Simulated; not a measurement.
# C2H7ClSi2: the cost of one run

Method: the settings change from run to run; program: unnamed code, Gaussian basis.

**1. The molecule**

The geometry comes from an earlier relaxation with PBE0-D4 in a triple-zeta def2 set; it is a stationary point, not always the lowest conformer.

SMILES `C=C[SiH]([SiH3])Cl`, 12 atoms, charge 0, spin multiplicity 1.

Atoms are counted from 1 here; the program's logs count them from 0.

Bond lengths: C1–C2 1.331 Å, C1–H6 1.087 Å, C1–H7 1.086 Å, C2–Si3 1.852 Å, C2–H8 1.088 Å, Si3–Si4 2.340 Å, Si3–Cl5 2.071 Å, Si3–H9 1.487 Å, Si4–H10 1.487 Å, Si4–H11 1.488 Å, Si4–H12 1.487 Å. Angles: C2–C1–H6 121.7°, C2–C1–H7 122.2°, H6–C1–H7 116.1°, C1–C2–Si3 122.0°, C1–C2–H8 118.8°, Si3–C2–H8 119.1°, C2–Si3–Si4 112.4°, C2–Si3–Cl5 109.7°, C2–Si3–H9 108.3°, Si4–Si3–Cl5 106.8°, Si4–Si3–H9 111.9°, Cl5–Si3–H9 107.7°, Si3–Si4–H10 110.2°, Si3–Si4–H11 110.0°, Si3–Si4–H12 109.4°, H10–Si4–H11 109.1°, H10–Si4–H12 109.2°, H11–Si4–H12 108.9°.

**2. revPBE/ANO-RCC-VTZP**

The input, in.yaml:

```yaml
crystal:
  periodic: [false, false, false]
  atoms:
    - {symbol: C, position_ang: [-1.705861, -1.653648, 0.068154]}
    - {symbol: C, position_ang: [-0.966573, -0.727724, 0.673743]}
    - {symbol: Si, position_ang: [0.767266, -0.352510, 0.141766]}
    - {symbol: Si, position_ang: [1.018387, 1.859698, -0.579210]}
    - {symbol: Cl, position_ang: [2.059164, -0.610464, 1.739807]}
    - {symbol: H, position_ang: [-1.311761, -2.258299, -0.744028]}
    - {symbol: H, position_ang: [-2.734544, -1.851714, 0.356047]}
    - {symbol: H, position_ang: [-1.407300, -0.152520, 1.485823]}
    - {symbol: H, position_ang: [1.153092, -1.325997, -0.913361]}
    - {symbol: H, position_ang: [2.440536, 2.131561, -0.916081]}
    - {symbol: H, position_ang: [0.176999, 2.102699, -1.782642]}
    - {symbol: H, position_ang: [0.587696, 2.783719, 0.503981]}
basis:
  gaussian: {orbitals: ANO-RCC-VTZP}
hamiltonian: {xc: {name: revPBE}}
```

The run is started by

```
$ dft run in.yaml --threads 4 --pin off --events-out ev --progress --plain --max-ram 10444MiB
```

Q: Estimate wall time and peak memory on 4 threads of INTEL XEON PLATINUM 8581C at 2.10GHz, shared host.

About 4 s, with a peak of 0.57 GiB.

Hardware used: 4 threads of Intel Xeon Platinum 8581C. The machine was shared, and the program was a development build.
